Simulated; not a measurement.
**ZnAt2 (ZnI2-type): response to moved atoms and strain**

Aim: move atoms of ZnAt2 (ZnI2-type) or strain its cell, and read the forces, the stress and the rise in energy. The cell was built by placing the elements on the sites of a structure type; the runs don't test whether it is the stable form.

Program: an electronic-structure code. Level of theory: DFT PBEsol, scalar-relativistic, plane waves, PAW. These are calculated values, not measurements.

5 further runs of the same task are left out: 1 that didn't finish, 4 set aside as unsound or not needed.

## Step 1: The structure to begin with

It takes space group P-3m1 (No. 164, trigonal). The conventional cell has a = 4.126 Å, b = 4.126 Å, c = 9.435 Å, α = 90.00°, β = 90.00°, γ = 120.00°. Around Zn (site symmetry -3m) lie 6 At at 2.91 Å. At (site symmetry 3m) has 3 Zn at 2.91 Å as nearest neighbours.

As a file:

```cif
data_structure
_symmetry_space_group_name_H-M 'P 1'
_symmetry_Int_Tables_number 1
_cell_length_a 4.1262
_cell_length_b 4.1262
_cell_length_c 9.4345
_cell_angle_alpha 90.000
_cell_angle_beta 90.000
_cell_angle_gamma 120.000
_cell_volume 139.11
loop_
_atom_site_label
_atom_site_type_symbol
_atom_site_fract_x
_atom_site_fract_y
_atom_site_fract_z
_atom_site_occupancy
Zn1 Zn 0.00000 0.00000 0.00000 1
At1 At 0.33333 0.66667 0.17752 1
At2 At 0.66667 0.33333 0.82248 1
```

An earlier run at PBEsol left this cell at 46.369 Å³/atom and -0.02 GPa (6×6×4 mesh).

The changes: atom 3 (At) moved 0.02 Å along x; strain e5 = -0.02, atoms carried along.

## Step 2: Atom 3 (At) moved 0.02 Å along x

File input.yaml:

```yaml
crystal:
  lattice:
    - [4.1261834481, 0.0, 0.0]
    - [-2.063091724, 3.5733796867, 0.0]
    - [0.0, 0.0, 9.4345084546]
  atoms:
    - { symbol: Zn, position: [0.0, 0.0, 0.0] }
    - { symbol: At, position: [0.3333333333, 0.6666666667, 0.177519121] }
    - { symbol: At, position: [0.6715137609, 0.3333333333, 0.822480879] }
basis:
  ecutwfc: 600
  ecutrho_ratio: 5
kpoints:
  mp_grid: { grid: [6, 6, 4] }
hamiltonian:
  xc: pbesol
scf:
  occupations: { method: gaussian, width: 0.05 }
output:
  forces: true
  stress: true
  eigenvalues: true
  write_density: true
  write_potential: true
  elf: true
  volumetric_format: npy
```

Launch:

```bash
$ dft run input.yaml --threads 4 --pin off --max-ram 4096MiB --backend cpu --events-out ev --progress --plain --runs-dir out
```

The log of the run:

```text
Warning: basis.ecutwfc = 600 eV is below the records' recommended 620 eV, and the density's cutoff is lower with it unless basis.ecutrho_ratio is high enough to keep the records' density cutoff: compare with a run at a higher cutoff
Warning: RAYON_NUM_THREADS=4 ignored (pool sized by the plan → 4); use --threads N
Engine: dft, aarch64-unknown-linux-gnu
Pseudopotentials: kind: paw
Pseudopotential: Zn, paw, valence charge 12, recommended cutoff 420 eV (normal), Zn.paw
Pseudopotential: At, paw, valence charge 25, recommended cutoff 620 eV (normal), At.paw
Functional definition: PBEsol
  exchange = pbesol_x
  correlation = pbesol_c
Crystal: 3 atoms, lattice volume = 139.106 Å³
Basis set: ecut = 600 eV, 4639 PW (Γ), exchange–correlation on 80×80×180 points (8 copies of the dense FFT grid, shifted against one another)
Bands: 38, of which v1, the nominal top of the filled ones, is band 31 counted from 1 (30 counted from 0)
Symmetry: 1 space group operations
Space group: P1 (ITA 1), of the structure as read, at distance tolerance 5.2e-5 Å
k-points: 76 of 144 (time reversal used)
Non-local potential: Zn, projectors of the file, l = 0: 2, l = 1: 2, l = 2: 3, l = 3: 1
Non-local potential: At, projectors of the file, l = 0: 3, l = 1: 3, l = 2: 3, l = 3: 2
PAW form: soft (Blöchl's): semilocal exchange-correlation on the pseudo side does not see the compensation charge
PAW frozen core: Zn, regenerated for the run's functional, and the local potential with it (the file was generated under x = pbe(κ = 0.804, μ = 0.2195149727645171), c = pbe(β = 0.06672455060314922))
PAW frozen core: At, regenerated for the run's functional, and the local potential with it (the file was generated under x = pbe(κ = 0.804, μ = 0.2195149727645171), c = pbe(β = 0.06672455060314922))
PAW one-centre angular grid: Zn, 590 points (default); XC on 64 Gauss nodes
PAW one-centre angular grid: At, 590 points (default); XC on 64 Gauss nodes
Initial density: superposition of atomic densities (neutral atoms: chi_scale 0, normalization atom)
Initial wavefunctions: pseudopotential atomic-orbital guess
Functional: x = pbesol(κ = 0.804, μ = 0.12345679012345678), c = pbesol(β = 0.046)
SCF iter   1: F=—  HF=-38466.380574 eV  |F-HF|=—  |Δ(HF+E_count)|=         —  Δρ=1.53e-2  dr2=6.28e-1  ethr=3.10e-3  ⟨swp⟩=6.9  Hψ=11951  notcnv=0  defer=28
preconditioner: auto → Resta (q_TF=auto, 2.385 Å⁻¹)  ε∞=3.1  [insulator: Δε(μ)=1.764 eV  Ē_g=10.951 eV  σ=0.050 eV  W_gap=1.00  n_scr=36 (ndim 8)  ℏωp=16.1 eV  f_vac=0.337  D(μ)=0.00/eV (n_scr^D=0)  ε∞_Penn≈3.1]
SCF iter   2: F=—  HF=-38466.217749 eV  |F-HF|=—  |Δ(HF+E_count)|=   1.63e-1  Δρ=1.11e-2  dr2=9.82e-2  ethr=1.01e-3  ⟨swp⟩=3.0  Hψ=5131  notcnv=0  defer=129
SCF iter   3: F=—  HF=-38466.188550 eV  |F-HF|=—  |Δ(HF+E_count)|=   2.92e-2  Δρ=4.33e-3  dr2=3.36e-2  ethr=1.58e-4  ⟨swp⟩=2.0  Hψ=4741  notcnv=0  defer=126
SCF iter   4: F=—  HF=-38466.179720 eV  |F-HF|=—  |Δ(HF+E_count)|=   8.83e-3  Δρ=1.81e-3  dr2=2.11e-3  ethr=5.42e-5  ⟨swp⟩=2.0  Hψ=4004  notcnv=0  defer=126
SCF iter   5: F=—  HF=-38466.179885 eV  |F-HF|=—  |Δ(HF+E_count)|=   1.65e-4  Δρ=3.70e-4  dr2=1.78e-4  ethr=3.41e-6  ⟨swp⟩=2.0  Hψ=3889  notcnv=0  defer=125
SCF iter   6: F=—  HF=-38466.179888 eV  |F-HF|=—  |Δ(HF+E_count)|=   3.46e-6  Δρ=6.41e-5  dr2=1.22e-5  ethr=2.87e-7  ⟨swp⟩=2.0  Hψ=3170  notcnv=0  defer=125
SCF iter   7: F=—  HF=-38466.179755 eV  |F-HF|=—  |Δ(HF+E_count)|=   1.34e-4  Δρ=3.11e-5  dr2=3.38e-6  ethr=1.96e-8  ⟨swp⟩=2.2  Hψ=4217  notcnv=0  defer=125
SCF iter   8: F=—  HF=-38466.179758 eV  |F-HF|=—  |Δ(HF+E_count)|=   3.33e-6  Δρ=1.01e-5  dr2=2.33e-7  ethr=5.45e-9  ⟨swp⟩=2.0  Hψ=3220  notcnv=0  defer=125
SCF iter   9: F=-38466.179758 eV  HF=-38466.179758 eV  |F-HF|=4.66e-8  |Δ(HF+E_count)|=   2.79e-7  Δρ=3.40e-6  dr2=1.97e-8  ethr=1.61e-10  ⟨swp⟩=17.4  Hψ=25249  notcnv=0
SCF 1 converged in 9 iterations: F = -38466.179758 eV  dr2 = 1.97e-8
WARN: The input density's exchange-correlation potential varies sharply where the density is thin. Do not read a vacuum level from v_tot or v_xc, or from such a field of the output density. On a cell that repeats whose density bears no net charge and no dipole along the vacuum's axis use v_es (v_loc + v_h of the components); under efield.dipole_correction with no amplitude use v_es + v_field, which holds any external_charges[].barrier, or the levels of the report's work_function block, which leave it out; under a non-zero efield.amplitude the vacuum is tilted and has no level; on a cell that repeats and bears such a dipole with no correction it is tilted too, and efield.dipole_correction with no amplitude gives each side of its ramp a level where efield: is served; in a cell that repeats whose density bears a net charge (total_charge, or a fill off its count) it is curved and has none; of a slab under crystal.periodic whose density bears no net charge use v_es, which has a level on each side, short of where the two are joined; of another it falls or rises all the way out and has none; of a slab beside external_charges read slab_vacuum_level instead, which it has where they leave it neutral. The grid or the basis barely resolves most such structure, and the values can differ between equally converged runs; as a rule a tighter scf.convergence.dr2_threshold does not remove it. Where the density itself ripples (under the LDA too) a higher basis.ecutwfc lessens it. The files hold the spikes' plane waves up to the density's cutoff. Files: v_tot and the like, and their columns of v_z.tsv (output.write_potential); v_xc and the like, and their columns of v_comp_z.tsv (output.write_potential_components); where files of the output density stand in their place, no point of their own thin density is over the threshold below, and this is of outcome.potential() and, of a run that writes arrays (npy), the arrays of these names. Measured: with its Gaussian average of σ = 0.25 Å subtracted twice, the exchange-correlation potential is over 0.1 eV at 2036 of the grid points where the equally averaged density (valence and model cores) is under 1e-3 e/Å³, and 2.54 eV at the most among them, at an averaged density of 5.8e-4 e/Å³. See output.write_potential in the manual, Limitations
SCF converged after 9 iterations
Free energy (F): -38466.179758 eV
Harris-Foulkes:  -38466.179758 eV  (|F-HF|=4.66e-8)
Internal energy: -38466.179758 eV  (E = F + TS)
E sigma→0 (E₀):  -38466.179758 eV
Fermi energy:    5.203358 eV
--- Per-component energies (eV) ---
  E_band       = -2598.438330
  E_kinetic    = 1878.735900
  E_local      = -23900.475642  (includes V_loc(G=0)·N_el)
  E_nonlocal   = 4642.605543
  E_hartree    = 8837.962615
  E_xc         = -649.130494
  E_vxc        = -655.925694  (∫ρ·V_xc dr)
  E_paw        = -23902.439090  (= ΣΔE_a)
  E_vpaw       = -2239.291422  (= ΣTr[D̂ρ^β])
  E_aug_tail   = -0.000092  (compensation charges beyond the density's cutoff)
  E_ewald      = -5375.056449
  E_core_change = 1.617950  (= ΣΔE_core)
  E_smearing   = -0.000000  (= −TS)
  E_closure    = -0.000000  (closes the sum)
  Σ components = -38466.179758   (vs F -38466.179758, Δ=0.00e0)
--- Forces (eV/Å), atoms counted from 1 ---
  atom   1  Zn     0.01257787    -0.00067330     0.00086202
  atom   2  At     0.00238221     0.00026689    -0.00018394
  atom   3  At    -0.01495990     0.00040640    -0.00067805
  max |Σ_I F_I| component: 1.81e-7 eV/Å
--- Stress (GPa, compression-positive) ---
       -0.008774       0.014850       0.033461
        0.014850      -0.009248      -0.000268
        0.033461      -0.000268      -0.031796
  P = ⅓ Tr σ = -0.0166 GPa (-0.166 kbar)
--- Band table (eV; the first three rows and the last of 76) ---
  k-point 0: bands = ["-176.0762", "-176.0762", "-106.3835", "-106.3822", "-106.3809", "-106.3796", "-106.3655", "-106.3653", "-29.4359", "-29.4354", "-29.4352", "-29.4350", "-29.4217", "-29.4196", "-29.4187", "-29.4166", "-29.4153", "-29.4143", "-10.1730", "-9.7156", "-2.0577", "-2.0547", "-2.0007", "-1.9141", "-1.9139", "0.0962", "3.3844", "4.2771", "4.3096", "4.4306", "4.4366", "6.2218", "7.9902", "9.7751", "9.9548", "9.9917", "12.3017", "12.6443"]
  k-point 1: bands = ["-176.0762", "-176.0762", "-106.3835", "-106.3822", "-106.3809", "-106.3796", "-106.3655", "-106.3653", "-29.4359", "-29.4354", "-29.4352", "-29.4350", "-29.4217", "-29.4196", "-29.4187", "-29.4166", "-29.4153", "-29.4142", "-10.1727", "-9.7160", "-2.0577", "-2.0547", "-2.0004", "-1.9141", "-1.9139", "0.1072", "3.3151", "4.2766", "4.3092", "4.4311", "4.4371", "6.3652", "7.9625", "9.7739", "9.9533", "9.9900", "12.1560", "12.4777"]
  k-point 2: bands = ["-176.0762", "-176.0762", "-106.3835", "-106.3822", "-106.3809", "-106.3796", "-106.3655", "-106.3653", "-29.4359", "-29.4354", "-29.4352", "-29.4350", "-29.4217", "-29.4196", "-29.4187", "-29.4166", "-29.4153", "-29.4142", "-10.1723", "-9.7165", "-2.0577", "-2.0547", "-2.0002", "-1.9141", "-1.9139", "0.1185", "3.2494", "4.2762", "4.3087", "4.4316", "4.4376", "6.5137", "7.9279", "9.7723", "9.9517", "9.9883", "11.9657", "12.4097"]
  k-point 75: bands = ["-176.0762", "-176.0762", "-106.3835", "-106.3822", "-106.3809", "-106.3796", "-106.3655", "-106.3653", "-29.4359", "-29.4350", "-29.4297", "-29.4294", "-29.4231", "-29.4213", "-29.4203", "-29.4167", "-29.4118", "-29.4115", "-9.5673", "-9.4712", "-2.0322", "-2.0199", "-1.9666", "-1.8778", "-1.8772", "-0.3677", "0.7432", "2.4560", "2.8164", "3.6987", "4.1115", "5.9301", "8.8612", "9.7712", "9.9317", "10.9482", "11.9544", "13.0186"]
```

Wall time 19 s (4 threads of an Arm CPU, shared host); peak memory 0.86 GiB.

Result: volume 46.369 Å³/atom, pressure -0.02 GPa, mesh gap 1.45 eV.

Density in a lattice plane of the grid's cell (edges 4.13 and 9.43 Å, at 0.000 of the third edge), which holds Zn.

Values in e/Å³, 12 rows by 6 columns:
```
 0.68  0.27  0.16  0.18  0.17  0.28
 0.06  0.10  0.24  0.40  0.26  0.10
 0.02  0.04  0.13  0.23  0.14  0.05
 0.00  0.01  0.03  0.04  0.03  0.01
 0.00  0.00  0.00  0.01  0.00  0.00
 0.00  0.00  0.00  0.00  0.00  0.00
 0.00  0.00  0.00  0.01  0.00  0.00
 0.00  0.01  0.03  0.04  0.03  0.01
 0.02  0.05  0.14  0.23  0.14  0.05
 0.06  0.10  0.25  0.40  0.25  0.10
 0.68  0.27  0.17  0.18  0.17  0.27
46.09  1.43  0.13  0.08  0.13  1.43
```
Columns run along the first of these edges and rows up along the second, over one cell in 6 and 12 even steps from the bottom left corner. Atoms in the plane (fractional): Zn at (0.00, 0.00).

ELF in the same plane.

Ten even steps from ' ' (0.00) to '@' (0.67):
```
  ..::--======--::..
::::--**%%%%%%**--::
::::==%%@@%%@@%%++::
  ..==%%@@@@@@%%==..
    --##@@@@@@%%--  
    ..++%%@@%%**::  
      ::++**++--    
        ::::::..    
                    
                    
                    
        ::::::      
      --++**++--    
    ::++%%@@%%++::  
    --##@@@@@@##--  
  ..==%%@@@@@@%%==..
::::==%%@@%%@@%%==::
::::--**%%%%%%**--::
  ..::--======--::..
    ::::......::::  
```
Columns run along the first of these edges and rows up along the second, over one cell in 10 and 20 even steps from the bottom left corner. Atoms in the plane (fractional): Zn at (0.00, 0.00).

Both are smooth fields of the valence electrons: close to the nuclei they are not physical.

Maxima of ELF outside the ion cores: 0.73 beside At, off the lines to its neighbours, 1.5 Å from At; 0.65 on the At–Zn line, 1.3 Å from At; 0.49 in the shell around At, 0.6 Å from At.

ELF in the plane through atom 1 (Zn) and two of its nearest At neighbours, 7.2 Å on a side, that atom in the middle and its first bond to the right.

Values, 10 rows by 13 columns:
```
0.00 0.00 0.04 0.45 0.70 0.44 0.46 0.42 0.60 0.22 0.16 0.12 0.17
0.01 0.01 0.03 0.42 0.62 0.48 0.07 0.45 0.60 0.22 0.05 0.00 0.12
0.26 0.27 0.09 0.08 0.50 0.53 0.41 0.50 0.49 0.18 0.17 0.17 0.16
0.70 0.63 0.63 0.37 0.14 0.26 0.27 0.25 0.12 0.35 0.60 0.62 0.59
0.43 0.33 0.47 0.58 0.27 0.13 0.01 0.13 0.28 0.57 0.47 0.33 0.43
0.43 0.32 0.47 0.58 0.27 0.13 0.01 0.13 0.28 0.58 0.47 0.33 0.43
0.60 0.62 0.60 0.34 0.12 0.25 0.27 0.26 0.14 0.38 0.63 0.63 0.70
0.16 0.17 0.17 0.18 0.49 0.50 0.41 0.54 0.49 0.07 0.10 0.27 0.26
0.12 0.00 0.05 0.23 0.59 0.45 0.07 0.48 0.62 0.40 0.03 0.01 0.01
0.17 0.12 0.16 0.22 0.61 0.42 0.46 0.44 0.70 0.42 0.03 0.00 0.00
```
Atoms in the plane (Å from the middle): At (0.0, -2.9), At (2.9, 0.0), Zn (-2.9, -2.9), At (-2.9, 0.0), Zn (0.0, 0.0), At (0.0, 2.9), Zn (2.9, 2.9).

## Step 3: Strain e5 = -0.02, atoms carried along

File input.yaml:

```yaml
crystal:
  lattice:
    - [4.1261834481, 0.0, -0.0412618345]
    - [-2.063091724, 3.5733796867, 0.0206309172]
    - [-0.0943450845, 0.0, 9.4345084546]
  atoms:
    - { symbol: Zn, position: [0.0, 0.0, 0.0] }
    - { symbol: At, position: [0.3333333333, 0.6666666667, 0.177519121] }
    - { symbol: At, position: [0.6666666667, 0.3333333333, 0.822480879] }
basis:
  ecutwfc: 600
  ecutrho_ratio: 5
kpoints:
  mp_grid: { grid: [6, 6, 4] }
hamiltonian:
  xc: pbesol
scf:
  occupations: { method: gaussian, width: 0.05 }
output:
  forces: true
  stress: true
  eigenvalues: true
```

Launch:

```bash
$ dft run input.yaml --threads 4 --pin off --max-ram 4096MiB --backend cpu --events-out ev --progress --plain --runs-dir out
```

The log of the run:

```text
Warning: basis.ecutwfc = 600 eV is below the records' recommended 620 eV, and the density's cutoff is lower with it unless basis.ecutrho_ratio is high enough to keep the records' density cutoff: compare with a run at a higher cutoff
Warning: RAYON_NUM_THREADS=4 ignored (pool sized by the plan → 4); use --threads N
[... 7 set-up lines as earlier in the session ...]
Crystal: 3 atoms, lattice volume = 139.092 Å³
Basis set: ecut = 600 eV, 4657 PW (Γ), exchange–correlation on 80×80×180 points (8 copies of the dense FFT grid, shifted against one another)
Bands: 38, of which v1, the nominal top of the filled ones, is band 31 counted from 1 (30 counted from 0)
Symmetry: 2 space group operations
Space group: P-1 (ITA 2), of the structure as read, at distance tolerance 5.2e-5 Å
k-points: 76 of 144
[... 10 set-up lines as earlier in the session ...]
SCF iter   1: F=—  HF=-38466.379806 eV  |F-HF|=—  |Δ(HF+E_count)|=         —  Δρ=1.53e-2  dr2=6.29e-1  ethr=3.10e-3  ⟨swp⟩=7.0  Hψ=12004  notcnv=0  defer=25
preconditioner: auto → Resta (q_TF=auto, 2.385 Å⁻¹)  ε∞=3.1  [insulator: Δε(μ)=1.764 eV  Ē_g=10.952 eV  σ=0.050 eV  W_gap=1.00  n_scr=36 (ndim 8)  ℏωp=16.1 eV  f_vac=0.337  D(μ)=0.00/eV (n_scr^D=0)  ε∞_Penn≈3.1]
SCF iter   2: F=—  HF=-38466.216942 eV  |F-HF|=—  |Δ(HF+E_count)|=   1.63e-1  Δρ=1.11e-2  dr2=9.82e-2  ethr=1.01e-3  ⟨swp⟩=3.0  Hψ=5126  notcnv=0  defer=130
SCF iter   3: F=—  HF=-38466.187724 eV  |F-HF|=—  |Δ(HF+E_count)|=   2.92e-2  Δρ=4.33e-3  dr2=3.36e-2  ethr=1.58e-4  ⟨swp⟩=2.1  Hψ=4628  notcnv=0  defer=90
automatic band count: iteration 3 solves 37 bands in place of 38: the levels show a gap, and the empty bands left out lie too high to hold charge; the band table lists the bands solved (type scf.n_extra_bands for more)
SCF iter   4: F=—  HF=-38466.178888 eV  |F-HF|=—  |Δ(HF+E_count)|=   8.84e-3  Δρ=1.81e-3  dr2=2.11e-3  ethr=5.42e-5  ⟨swp⟩=2.1  Hψ=3934  notcnv=0  defer=14
automatic band count: iteration 4 solves 36 bands in place of 37: the levels show a gap, and the empty bands left out lie too high to hold charge; the band table lists the bands solved (type scf.n_extra_bands for more)
SCF iter   5: F=—  HF=-38466.179046 eV  |F-HF|=—  |Δ(HF+E_count)|=   1.58e-4  Δρ=3.71e-4  dr2=1.79e-4  ethr=3.40e-6  ⟨swp⟩=2.0  Hψ=3724  notcnv=0  defer=14
SCF iter   6: F=—  HF=-38466.179060 eV  |F-HF|=—  |Δ(HF+E_count)|=   1.40e-5  Δρ=6.47e-5  dr2=1.23e-5  ethr=2.89e-7  ⟨swp⟩=2.0  Hψ=3104  notcnv=0  defer=14
SCF iter   7: F=—  HF=-38466.178926 eV  |F-HF|=—  |Δ(HF+E_count)|=   1.34e-4  Δρ=3.13e-5  dr2=3.44e-6  ethr=1.99e-8  ⟨swp⟩=2.2  Hψ=4090  notcnv=0  defer=14
SCF iter   8: F=—  HF=-38466.178929 eV  |F-HF|=—  |Δ(HF+E_count)|=   3.35e-6  Δρ=1.03e-5  dr2=2.40e-7  ethr=5.55e-9  ⟨swp⟩=2.0  Hψ=3117  notcnv=0  defer=14
SCF iter   9: F=-38466.178929 eV  HF=-38466.178929 eV  |F-HF|=4.79e-8  |Δ(HF+E_count)|=   2.79e-7  Δρ=3.46e-6  dr2=2.03e-8  ethr=1.61e-10  ⟨swp⟩=9.5  Hψ=14424  notcnv=0
SCF 1 converged in 9 iterations: F = -38466.178929 eV  dr2 = 2.03e-8
SCF converged after 9 iterations
Free energy (F): -38466.178929 eV
Harris-Foulkes:  -38466.178929 eV  (|F-HF|=4.79e-8)
Internal energy: -38466.178929 eV  (E = F + TS)
E sigma→0 (E₀):  -38466.178929 eV
Fermi energy:    5.207622 eV
--- Per-component energies (eV) ---
  E_band       = -2598.397817
  E_kinetic    = 1878.743582
  E_local      = -23899.105845  (includes V_loc(G=0)·N_el)
  E_nonlocal   = 4642.602266
  E_hartree    = 8837.293257
  E_xc         = -649.135854
  E_vxc        = -655.932548  (∫ρ·V_xc dr)
  E_paw        = -23902.432404  (= ΣΔE_a)
  E_vpaw       = -2239.279193  (= ΣTr[D̂ρ^β])
  E_aug_tail   = -0.000092  (compensation charges beyond the density's cutoff)
  E_ewald      = -5375.761789
  E_core_change = 1.617950  (= ΣΔE_core)
  E_smearing   = -0.000000  (= −TS)
  E_closure    = -0.000000  (closes the sum)
  Σ components = -38466.178929   (vs F -38466.178929, Δ=0.00e0)
--- Forces (eV/Å), atoms counted from 1 ---
  atom   1  Zn     0.00000000     0.00000000     0.00000000
  atom   2  At     0.02920046     0.00107036     0.00414327
  atom   3  At    -0.02920046    -0.00107036    -0.00414327
  max |Σ_I F_I| component: 0.00e0 eV/Å
--- Stress (GPa, compression-positive) ---
       -0.002261       0.049681       0.112225
        0.049681      -0.001820       0.003647
        0.112225       0.003647      -0.017938
  P = ⅓ Tr σ = -0.0073 GPa (-0.073 kbar)
--- Band table (eV; the first three rows and the last of 76) ---
  k-point 0: bands = ["-176.0754", "-176.0754", "-106.3852", "-106.3852", "-106.3765", "-106.3765", "-106.3644", "-106.3644", "-29.4363", "-29.4358", "-29.4347", "-29.4345", "-29.4233", "-29.4206", "-29.4160", "-29.4135", "-29.4132", "-29.4120", "-10.1729", "-9.7147", "-2.0613", "-2.0512", "-2.0004", "-1.9141", "-1.9133", "0.0970", "3.3857", "4.2391", "4.3480", "4.4242", "4.4444", "6.2227", "7.9907", "9.7759", "9.9133", "10.0367"]
  k-point 1: bands = ["-176.0754", "-176.0754", "-106.3852", "-106.3852", "-106.3765", "-106.3765", "-106.3644", "-106.3644", "-29.4363", "-29.4358", "-29.4347", "-29.4345", "-29.4233", "-29.4205", "-29.4160", "-29.4135", "-29.4131", "-29.4119", "-10.1725", "-9.7152", "-2.0613", "-2.0512", "-2.0001", "-1.9141", "-1.9133", "0.1081", "3.3163", "4.2386", "4.3476", "4.4246", "4.4450", "6.3661", "7.9631", "9.7708", "9.9147", "10.0367"]
  k-point 2: bands = ["-176.0754", "-176.0754", "-106.3852", "-106.3852", "-106.3765", "-106.3765", "-106.3644", "-106.3644", "-29.4363", "-29.4358", "-29.4347", "-29.4345", "-29.4233", "-29.4205", "-29.4160", "-29.4135", "-29.4132", "-29.4119", "-10.1721", "-9.7157", "-2.0613", "-2.0512", "-1.9999", "-1.9141", "-1.9133", "0.1194", "3.2506", "4.2381", "4.3473", "4.4251", "4.4456", "6.5146", "7.9286", "9.7651", "9.9163", "10.0370"]
  k-point 75: bands = ["-176.0754", "-176.0754", "-106.3852", "-106.3852", "-106.3765", "-106.3765", "-106.3644", "-106.3644", "-29.4360", "-29.4351", "-29.4292", "-29.4288", "-29.4237", "-29.4230", "-29.4168", "-29.4134", "-29.4106", "-29.4102", "-9.5729", "-9.4627", "-2.0278", "-2.0176", "-1.9682", "-1.8780", "-1.8777", "-0.3882", "0.7464", "2.4194", "2.8276", "3.7335", "4.1150", "5.9346", "8.8658", "9.8139", "9.8975", "10.9526"]
```

It took 8.3 s on 4 threads of an Arm CPU, shared host; peak memory 0.9 GiB.

This gives: volume 46.364 Å³/atom, pressure -0.01 GPa, mesh gap 1.44 eV.

Forces on the atoms, as numbers:

```csv
atom,x (eV/Å),y (eV/Å),z (eV/Å)
At2,0.029,0.001,0.004
At3,-0.029,-0.001,-0.004
```

## Step 4: The distortions side by side

| change | change of free energy (meV/atom) | largest force (eV/Å) | largest change of stress (GPa) |
| --- | --- | --- | --- |
| atom 3 (At) moved 0.02 Å along x | 0.05 | 0.015 | 0.03 |
| strain e5 = -0.02, atoms carried along | 0.33 | 0.030 | 0.11 |

Moving atom 3 by 0.02 Å meets a restoring force of 0.015 eV/Å along the move, a force constant of about 0.7 eV/Å². The strain e5 = -0.02 changes that stress component by +0.11 GPa (compression positive), a ratio of 6 GPa; that is a secant over a finite strain with the atoms carried along, not the elastic constant. No change lowers the energy by more than 0.5 meV/atom; other distortions weren't tried. Spin–orbit coupling is left out, though the cell holds At; in elements this heavy it can shift levels and gaps by tenths of an eV.

These are semilocal Kohn-Sham gaps, which aren't the measured quantity. Such gaps usually fall short of the measured ones; spin-orbit coupling, left out here, narrows gaps with At, so the two errors partly cancel.
